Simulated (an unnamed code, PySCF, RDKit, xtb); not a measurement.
# C4H8OSSi: ranking a sample of isomers

A sample of isomers of C4H8OSSi is drawn. Aim: find which of them has the lowest free energy at 298.15 K, then its properties. The sample is small against all isomers, and the most stable one of this formula need not be in it.

Plan: many cheap relaxations first (GFN2-xTB), then density-functional screening, relaxation at B3LYP/def2-SVP, vibrations (at GFN2-xTB) and a final energy. The numbers are computed, not measured.

### 1 Drawing up candidates

Isomers were taken from a list of plausible structures; this is a sample, not all of them. That gives 14 candidates.

```
label                SMILES     spin
 c032    CS/C(C=O)=C/[SiH3]  singlet
 c222      C=C[SiH2]OC(C)=S  singlet
 c258  [SiH3][C@@H]1OCCC1=S  singlet
 c521         C#CCS[SiH2]OC  singlet
 c582        O=CCS[SiH]1CC1  singlet
 c586     C=C1CC[Si@H](S)O1  singlet
 c639      C=C1CCS[Si@@H]1O  singlet
 c696      C=CCC(=O)[SiH2]S  singlet
 c706      C=C[Si@H](C=O)SC  singlet
 c707  [SiH3]S[C@@H]1CC=CO1  singlet
 c766       CC#C[Si@H](O)SC  singlet
 c922  C=C1C[SiH2]C[S@@]1=O  singlet
 c923    C=C(S[SiH3])C(C)=O  singlet
 c987      C=C1CO[Si@@H]1SC  singlet
```

Candidates are built by distance geometry, with a force field where one applies, in up to four conformers (letters a to d).

### 2 First filter: tight binding

All 39 starts are relaxed the same way. One of them, c923b (taken from a list of plausible isomers, embedded by distance geometry and MMFF94), in full:

Contents of start.xyz:

```xyz
15
c923b
C     -0.757935    -0.257180     2.954873
C     -0.332651    -0.347607     1.682813
C     -0.487133     0.781518     0.643957
C     -1.192735     2.049649     1.096508
O     -0.102997     0.703045    -0.498991
S      0.543188    -1.778774     1.160233
Si    -0.467590    -2.553798    -0.541522
H     -1.268511     0.604387     3.302188
H     -0.591624    -1.063468     3.611088
H      0.126090    -2.048933    -1.793387
H     -0.398301    -4.051689    -0.475919
H     -1.917014    -2.172168    -0.403515
H     -0.650092     2.509420     1.929804
H     -1.272796     2.704747     0.283048
H     -2.248912     1.833986     1.396219
```

On the command line:

```console
$ xtb start.xyz --gfn 2 --opt
```

Log, cut to the lines that bear on the results:

```text
* xtb version 6.7.1
[...]
          :  # basis functions                  48          :
[...]
          :  # electrons                        40          :
[...]
          :  Hamiltonian                  GFN2-xTB          :
[...]
          :  net charge                          0          :
          :  unpaired electrons                  0          :
[...]
   *** convergence criteria satisfied after 13 iterations ***
[...]
   *** GEOMETRY OPTIMIZATION CONVERGED AFTER 31 ITERATIONS ***
[...]
   *** convergence criteria satisfied after 3 iterations ***
[...]
         ::                     SUMMARY                     ::
         :::::::::::::::::::::::::::::::::::::::::::::::::::::
         :: total energy             -21.680923791756 Eh    ::
         :: gradient norm              0.000434546632 Eh/a0 ::
         :: HOMO-LUMO gap              1.524847843104 eV    ::
         ::.................................................::
         :: SCC energy               -21.932629561936 Eh    ::
         :: -> isotropic ES            0.038505491123 Eh    ::
         :: -> anisotropic ES          0.003745187070 Eh    ::
         :: -> anisotropic XC          0.004501356821 Eh    ::
         :: -> dispersion             -0.012478704487 Eh    ::
         :: repulsion energy           0.251705770180 Eh    ::
         :: add. restraining           0.000000000000 Eh    ::
         :: total charge              -0.000000000000 e     ::
         :::::::::::::::::::::::::::::::::::::::::::::::::::::
[...]
        20        2.0000           -0.3625523              -9.8656 (HOMO)
        21                         -0.3065152              -8.3407 (LUMO)
[...]
          | TOTAL ENERGY              -21.680923791756 Eh   |
          | GRADIENT NORM               0.000434546632 Eh/α |
          | HOMO-LUMO GAP               1.524847843104 eV   |
           -------------------------------------------------
[...]
```

Hardware: 4 threads of Arm Neoverse V1, shared host.

### 3 Distinct minima at GFN2-xTB

39 of the 39 relaxations converged; 2 ended on a minimum already found. 37 distinct structures remain, the lowest 22 here:

```
label  start          SMILES after     spin  energy (kcal/mol)
c586b  drawn     C=C1CC[Si@H](S)O1  singlet                0.0
c586a  drawn     C=C1CC[Si@H](S)O1  singlet                0.7
c639b  drawn      C=C1CCS[Si@@H]1O  singlet                5.2
c639a  drawn      C=C1CCS[Si@@H]1O  singlet                5.7
c707b  drawn  [SiH3]S[C@@H]1CC=CO1  singlet               23.7
c707a  drawn  [SiH3]S[C@@H]1CC=CO1  singlet               23.8
c707c  drawn  [SiH3]S[C@@H]1CC=CO1  singlet               27.9
c766a  drawn       CC#C[Si@H](O)SC  singlet               28.8
c766b  drawn       CC#C[Si@H](O)SC  singlet               30.3
c766c  drawn       CC#C[Si@H](O)SC  singlet               30.7
c222a  drawn      C=C[SiH2]OC(C)=S  singlet               31.7
c222d  drawn      C=C[SiH2]OC(C)=S  singlet               31.7
c987a  drawn      C=C1CO[Si@@H]1SC  singlet               31.8
c222b  drawn      C=C[SiH2]OC(C)=S  singlet               31.9
c987c  drawn      C=C1CO[Si@@H]1SC  singlet               31.9
c222c  drawn      C=C[SiH2]OC(C)=S  singlet               32.2
c987b  drawn      C=C1CO[Si@@H]1SC  singlet               32.7
c923b  drawn    C=C(S[SiH3])C(C)=O  singlet               33.8
c521b  drawn         C#CCS[SiH2]OC  singlet               35.1
c521c  drawn         C#CCS[SiH2]OC  singlet               35.3
c521d  drawn         C#CCS[SiH2]OC  singlet               35.9
c521a  drawn         C#CCS[SiH2]OC  singlet               35.9
```

### 4 Second filter: single points

A choice of the minima (the low ones first, few conformers of a pattern, up to a cap) and the lowest that fell apart get a single point at r2SCAN-D4/def2-SVP on the tight-binding geometry, and one at HF/STO-3G for comparison. The lowest singlets are also tried as triplets at the same geometry (label ending in t). The first, c586b:

Contents of input.yaml:

```yaml
crystal:
  periodic: [false, false, false]
  atoms:
    - {symbol: C, position_ang: [0.395048, -1.900564, -0.627843]}
    - {symbol: C, position_ang: [-0.039617, -1.058447, 0.292828]}
    - {symbol: C, position_ang: [-1.471618, -0.879359, 0.729291]}
    - {symbol: C, position_ang: [-1.627042, 0.531145, 1.301393]}
    - {symbol: O, position_ang: [0.831724, -0.250843, 0.971062]}
    - {symbol: S, position_ang: [1.010740, 2.742379, 1.573926]}
    - {symbol: Si, position_ang: [0.128414, 0.833526, 1.966051]}
    - {symbol: H, position_ang: [-0.286939, -2.534179, -1.162836]}
    - {symbol: H, position_ang: [1.440355, -1.977387, -0.863380]}
    - {symbol: H, position_ang: [-1.671790, -1.612899, 1.515919]}
    - {symbol: H, position_ang: [-2.153274, -1.077894, -0.097093]}
    - {symbol: H, position_ang: [-2.426201, 0.575325, 2.036246]}
    - {symbol: H, position_ang: [-1.874727, 1.234421, 0.504583]}
    - {symbol: H, position_ang: [0.349156, 0.454949, 3.356381]}
    - {symbol: H, position_ang: [0.263483, 3.397494, 2.449307]}
basis:
  gaussian:
    orbitals: def2-SVP
hamiltonian:
  xc: r2scan
  dispersion: d4
scf:
  lower_state_search: "off"
```

On the command line:

```console
$ dft run input.yaml --threads 4 --pin off --max-ram 7830MiB --events-out events.jsonl --progress --plain --runs-dir runs
```

Log, cut to the lines that bear on the results:

```text
Warning: RAYON_NUM_THREADS=4 ignored (pool sized by the plan → 4); use --threads N
Functional definition: r2SCAN
  name "r2SCAN"
[...]
1640 factors; their error is unknown
[...]
mean field -25024.18507712 eV, -919.6218395822 hartree, gradient 3.4e-6 eV, S^2 0.000000; 0 other end points of the search recorded, 0 dependent functions left out
reference -25024.18508869 eV, -919.6218400075 hartree; 35, 35 occupied and 111, 111 virtual orbitals, 1640 factors
Total energy: -25024.29514917 eV, -919.6258846556 hartree
Checks for a lower state left out: stability, starts, cluster_reference, orbital_swaps, neighbouring_geometries, increment
```

Run time: 2.1 s. Hardware: 4 threads of Arm Neoverse V1, shared host; peak memory 0.2 GiB.

Relative energies in kcal/mol, each column from its lowest structure that stays in one piece:

```
 label                SMILES     spin  GFN2-xTB  HF/STO-3G  r2SCAN-D4/def2-SVP
 c639a      C=C1CCS[Si@@H]1O  singlet       5.7       10.1                 0.0
 c639b      C=C1CCS[Si@@H]1O  singlet       5.2       10.3                 0.9
 c586a     C=C1CC[Si@H](S)O1  singlet       0.7        0.0                 2.9
 c586b     C=C1CC[Si@H](S)O1  singlet       0.0        0.3                 3.5
 c766a       CC#C[Si@H](O)SC  singlet      28.8       39.5                25.4
 c707a  [SiH3]S[C@@H]1CC=CO1  singlet      23.8       25.5                48.0
 c707b  [SiH3]S[C@@H]1CC=CO1  singlet      23.7       25.6                48.0
c639at      C=C1CCS[Si@@H]1O  triplet         –          –                91.5
c586at     C=C1CC[Si@H](S)O1  triplet         –          –                98.9
```

Measured from c639a, GFN2-xTB misplaces c707b by 30 kcal/mol against r2SCAN-D4/def2-SVP, so minima dropped on its energies alone could hide the lowest isomer.

### 5 Relaxing the best candidates

3 candidates are relaxed at B3LYP/def2-SVP (chosen among the lowest in one piece, one conformer a pattern). The first, c639a:

Contents of input.yaml:

```yaml
crystal:
  periodic: [false, false, false]
  atoms:
    - {symbol: C, position_ang: [-1.357474, -0.476004, 2.858934]}
    - {symbol: C, position_ang: [-1.185480, -0.308855, 1.556662]}
    - {symbol: C, position_ang: [-1.161904, -1.440433, 0.570460]}
    - {symbol: C, position_ang: [-0.010223, -1.247111, -0.406579]}
    - {symbol: O, position_ang: [0.012516, 2.431461, 1.457963]}
    - {symbol: S, position_ang: [0.034930, 0.471919, -1.052097]}
    - {symbol: Si, position_ang: [-0.900161, 1.338940, 0.683033]}
    - {symbol: H, position_ang: [-1.373610, 0.362687, 3.534413]}
    - {symbol: H, position_ang: [-1.497982, -1.450310, 3.303449]}
    - {symbol: H, position_ang: [-1.063332, -2.408034, 1.067762]}
    - {symbol: H, position_ang: [-2.103797, -1.433300, 0.013452]}
    - {symbol: H, position_ang: [-0.097089, -1.899964, -1.272886]}
    - {symbol: H, position_ang: [0.947888, -1.430546, 0.080820]}
    - {symbol: H, position_ang: [-2.084216, 2.095079, 0.327214]}
    - {symbol: H, position_ang: [0.953205, 2.321532, 1.583791]}
basis:
  gaussian: {orbitals: def2-SVP}
hamiltonian: {xc: {name: B3LYP}}
scf: {lower_state_search: "off"}
relax: {f_tol: 0.006}
```

On the command line:

```console
$ dft run input.yaml --threads 4 --pin off --max-ram 7830MiB --events-out events.jsonl --progress --plain --runs-dir runs
```

Log, cut to the lines that bear on the results:

```text
Warning: RAYON_NUM_THREADS=4 ignored (pool sized by the plan → 4); use --threads N
[...]
Functional definition: B3LYP
  name "B3LYP"
[...]
1587 factors; integrals over basis functions are off by at most 4.3e-4 eV
[...]
mean field -25030.25152993 eV, -919.8447776109 hartree, gradient 3.2e-6 eV, S^2 0.000000; 0 other end points of the search recorded, 0 dependent functions left out
[...]
Atom 11 at    -0.084038    -1.926397    -1.301410 Å, force     0.000020     0.000089    -0.000286 eV/Å
Atom 12 at     0.976430    -1.404521     0.029580 Å, force     0.000230    -0.000082    -0.000015 eV/Å
Atom 13 at    -2.113393     2.157677     0.323784 Å, force     0.001213    -0.000514     0.000253 eV/Å
Atom 14 at     0.902533     2.097718     1.781546 Å, force     0.002777     0.000699     0.001578 eV/Å
Dipole moment:     0.116824    -0.463435     0.305149 e Å
Checks for a lower state left out: stability, starts, cluster_reference, orbital_swaps, neighbouring_geometries, increment
```

Run time: 31 s. Hardware: 4 threads of Arm Neoverse V1, shared host; peak memory 0.39 GiB.

Energy change by step (eV): 0.0000, -0.0883, -0.0907, -0.1082, -0.1187, -0.1196, -0.1201, -0.1203, -0.1204, -0.1205, -0.1205, -0.1205.

After the run. Bond lengths: C1–C2 1.341 Å, C2–C3 1.513 Å, C3–C4 1.536 Å, C4–S6 1.865 Å, C2–Si7 1.887 Å, O5–Si7 1.669 Å, S6–Si7 2.163 Å, C1–H8 1.095 Å, C1–H9 1.098 Å, C3–H10 1.104 Å, C3–H11 1.106 Å, C4–H12 1.099 Å, C4–H13 1.101 Å, Si7–H14 1.482 Å, O5–H15 0.965 Å. Some angles: C1–C2–C3 124.7°, C1–C2–Si7 123.8°, C3–C2–Si7 111.3°, C2–C3–C4 110.0°, C3–C4–S6 111.1°, C4–S6–Si7 94.0°, C2–Si7–O5 113.7°, C2–Si7–S6 96.0°, O5–Si7–S6 117.0°, C2–C1–H8 121.7°.

### 6 The relaxed candidates

```
label     spin  r2SCAN-D4/def2-SVP (kcal/mol)  B3LYP/def2-SVP, relaxed (kcal/mol)  time
c586a  singlet                            2.9                                 0.0  64 s
c639a  singlet                            0.0                                 0.4  31 s
c766a  singlet                           25.4                                20.2  38 s
```

c586a: Bond lengths: C1–C2 1.337 Å, C2–C3 1.523 Å, C3–C4 1.549 Å, C2–O5 1.376 Å, C4–Si7 1.887 Å, O5–Si7 1.697 Å, S6–Si7 2.153 Å, C1–H8 1.091 Å, C1–H9 1.091 Å, C3–H10 1.105 Å, C3–H11 1.100 Å, C4–H12 1.104 Å, C4–H13 1.099 Å, Si7–H14 1.483 Å, S6–H15 1.354 Å. Some angles: C1–C2–C3 126.5°, C1–C2–O5 121.5°, C3–C2–O5 112.0°, C2–C3–C4 108.9°, C3–C4–Si7 100.9°, C2–O5–Si7 114.0°, C4–Si7–O5 94.8°, C4–Si7–S6 110.6°, O5–Si7–S6 114.3°, C2–C1–H8 120.7°.

c639a: Bond lengths: C1–C2 1.341 Å, C2–C3 1.513 Å, C3–C4 1.536 Å, C4–S6 1.865 Å, C2–Si7 1.887 Å, O5–Si7 1.669 Å, S6–Si7 2.163 Å, C1–H8 1.095 Å, C1–H9 1.098 Å, C3–H10 1.104 Å, C3–H11 1.106 Å, C4–H12 1.099 Å, C4–H13 1.101 Å, Si7–H14 1.482 Å, O5–H15 0.965 Å. Some angles: C1–C2–C3 124.7°, C1–C2–Si7 123.8°, C3–C2–Si7 111.3°, C2–C3–C4 110.0°, C3–C4–S6 111.1°, C4–S6–Si7 94.0°, C2–Si7–O5 113.7°, C2–Si7–S6 96.0°, O5–Si7–S6 117.0°, C2–C1–H8 121.7°.

c766a: Bond lengths: C1–C2 1.457 Å, C2–C3 1.221 Å, C4–S6 1.840 Å, C3–Si7 1.833 Å, O5–Si7 1.664 Å, S6–Si7 2.159 Å, C1–H8 1.102 Å, C1–H9 1.102 Å, C1–H10 1.103 Å, Si7–H11 1.482 Å, O5–H12 0.965 Å, C4–H13 1.099 Å, C4–H14 1.099 Å, C4–H15 1.099 Å. Some angles: C1–C2–C3 179.6°, C2–C3–Si7 179.5°, C4–S6–Si7 102.3°, C3–Si7–O5 112.6°, C3–Si7–S6 109.4°, O5–Si7–S6 107.3°, C2–C1–H8 111.2°, C2–C1–H9 111.1°, C2–C1–H10 111.0°, S6–C4–H13 111.1°.

### 7 Vibrations and thermal terms

The lowest few in one piece go on as finalists. In this search the thermal terms come from GFN2-xTB at its own nearest minimum. The first, c586a:

Contents of start.xyz:

```xyz
15
c586a
C     -0.054018    -1.786721     2.828132
C     -0.390167    -0.974954     1.820249
C     -1.659230    -1.049896     0.981342
C     -2.011789     0.371265     0.475487
O      0.434175     0.051017     1.418284
S      0.437790     0.995689    -1.685497
Si    -0.292827     1.136374     0.335203
H      0.897395    -1.664830     3.348543
H     -0.724731    -2.590656     3.134084
H     -1.462999    -1.703245     0.111728
H     -2.476548    -1.516150     1.551625
H     -2.587464     0.929373     1.233911
H     -2.603830     0.360747    -0.450602
H     -0.064929     2.509743     0.846603
H      1.585866     1.672386    -1.448314
```

On the command line:

```console
$ xtb start.xyz --gfn 2 --ohess tight
```

Log, cut to the lines that bear on the results:

```text
[...]
         ::                     SUMMARY                     ::
         :::::::::::::::::::::::::::::::::::::::::::::::::::::
         :: total energy             -21.734352885854 Eh    ::
         :: gradient norm              0.000406196170 Eh/a0 ::
         :: HOMO-LUMO gap              4.748549202018 eV    ::
         ::.................................................::
         :: SCC energy               -21.982909135691 Eh    ::
         :: -> isotropic ES            0.044109130612 Eh    ::
         :: -> anisotropic ES          0.001317383359 Eh    ::
         :: -> anisotropic XC          0.005701774169 Eh    ::
         :: -> dispersion             -0.011744749582 Eh    ::
         :: repulsion energy           0.248556249837 Eh    ::
         :: add. restraining           0.000000000000 Eh    ::
         :: total charge               0.000000000000 e     ::
         :::::::::::::::::::::::::::::::::::::::::::::::::::::
[...]
          | TOTAL ENERGY              -21.734352885876 Eh   |
          | TOTAL ENTHALPY            -21.615770413989 Eh   |
          | TOTAL FREE ENERGY         -21.659643212747 Eh   |
          | GRADIENT NORM               0.000406143626 Eh/α |
[...]
```

Hardware: 4 threads of Arm Neoverse V1, shared host.

### 8 Thermal terms of the finalists

As xtb prints them, at 298.15 K, with its own treatment of low modes:

```
label             SMILES     spin  lowest mode (cm⁻¹)  zero-point (kcal/mol)  G − E (kcal/mol)
c586a  C=C1CC[Si@H](S)O1  singlet                  60                   68.3              46.9
c639a   C=C1CCS[Si@@H]1O  singlet                  55                   69.6              48.5
c766a    CC#C[Si@H](O)SC  singlet                 16i                   67.0              43.3
```

c766a keeps an imaginary mode, a small one that points to a nearly free motion; the harmonic terms are rough for it.

### 9 Last filter: a higher level

Each finalist gets a single point at CCSD(T)/def2-SVP + MP2/def2-TZVPP - MP2/def2-SVP.

c586a, CCSD(T)/def2-SVP:

Contents of input.yaml:

```yaml
crystal:
  periodic: [false, false, false]
  atoms:
    - {symbol: C, position_ang: [-0.054018, -1.786721, 2.828132]}
    - {symbol: C, position_ang: [-0.390167, -0.974954, 1.820249]}
    - {symbol: C, position_ang: [-1.659230, -1.049896, 0.981342]}
    - {symbol: C, position_ang: [-2.011789, 0.371265, 0.475487]}
    - {symbol: O, position_ang: [0.434175, 0.051017, 1.418284]}
    - {symbol: S, position_ang: [0.437790, 0.995689, -1.685497]}
    - {symbol: Si, position_ang: [-0.292827, 1.136374, 0.335203]}
    - {symbol: H, position_ang: [0.897395, -1.664830, 3.348543]}
    - {symbol: H, position_ang: [-0.724731, -2.590656, 3.134084]}
    - {symbol: H, position_ang: [-1.462999, -1.703245, 0.111728]}
    - {symbol: H, position_ang: [-2.476548, -1.516150, 1.551625]}
    - {symbol: H, position_ang: [-2.587464, 0.929373, 1.233911]}
    - {symbol: H, position_ang: [-2.603830, 0.360747, -0.450602]}
    - {symbol: H, position_ang: [-0.064929, 2.509743, 0.846603]}
    - {symbol: H, position_ang: [1.585866, 1.672386, -1.448314]}
basis:
  gaussian: {orbitals: def2-SVP}
correlation: {method: ccsd_t, frozen_orbitals: {Si: 5, S: 5, O: 1, H: 0, C: 1}}
```

On the command line:

```console
$ dft run input.yaml --threads 4 --pin off --max-ram 7830MiB --events-out events.jsonl --progress --plain --runs-dir runs
```

Log, cut to the lines that bear on the results:

```text
Warning: RAYON_NUM_THREADS=4 ignored (pool sized by the plan → 4); use --threads N
Functional definition: HF
  name "HF"
[...]
1455 factors; integrals over basis functions are off by at most 1.3e-3 eV
[...]
mean field -24956.15573157 eV, -917.1218072452 hartree, gradient 2.6e-6 eV, S^2 0.000000; 0 other end points of the search recorded, 0 dependent functions left out
15 core orbitals not correlated: weight in the atoms' cores, before any rotation towards them, 1.000 or more for the frozen orbitals, at most 0.000 for the correlated occupied ones
reference -24956.15573157 eV, -917.1218072452 hartree; 20, 20 occupied and 111, 111 virtual orbitals, 1455 factors
second order -25.73807474 eV of doubles, -0.00000000 eV of singles
cycle   1  -26.74732980 eV  change    -1.0e0 eV  update   1.2e-1
[...]
cycle   9  -27.62413891 eV  change   -9.2e-6 eV  update   2.1e-5
perturbative correction -0.92885920 eV, -0.0341349461 hartree
Total energy: -24984.70872968 eV, -918.1711105719 hartree
```

Wall time 29 s (4 threads of Arm Neoverse V1, shared host); peak memory 1.2 GiB.

### 10 c586a at MP2/def2-TZVPP

Changes to input.yaml since step 9:

```diff
@@ -19,3 +19,6 @@
 basis:
-  gaussian: {orbitals: def2-SVP}
-correlation: {method: ccsd_t, frozen_orbitals: {Si: 5, S: 5, O: 1, H: 0, C: 1}}
+  gaussian:
+    orbitals: def2-TZVPP
+correlation:
+  method: mp2
+  frozen_orbitals: {Si: 5, S: 5, O: 1, H: 0, C: 1}
```

On the command line:

```console
$ dft run input.yaml --threads 4 --pin off --max-ram 7830MiB --events-out events.jsonl --progress --plain --runs-dir runs
```

Log, cut to the lines that bear on the results:

```text
Warning: RAYON_NUM_THREADS=4 ignored (pool sized by the plan → 4); use --threads N
[... 2 set-up lines as earlier in the session ...]
[...]
2068 factors; integrals over basis functions are off by at most 8.4e-4 eV
[...]
mean field -24970.02306448 eV, -917.6314223300 hartree, gradient 1.0e-6 eV, S^2 0.000000; 0 other end points of the search recorded, 0 dependent functions left out
15 core orbitals not correlated: weight in the atoms' cores, before any rotation towards them, 1.000 or more for the frozen orbitals, at most 0.000 for the correlated occupied ones
reference -24970.02306448 eV, -917.6314223300 hartree; 20, 20 occupied and 316, 316 virtual orbitals, 2068 factors
second order -32.24037118 eV of doubles, -0.00000000 eV of singles
Total energy: -25002.26343566 eV, -918.8162341175 hartree
```

It took 10 s on 4 threads of Arm Neoverse V1, shared host; peak memory 1.3 GiB.

[end of part 1 of 2]
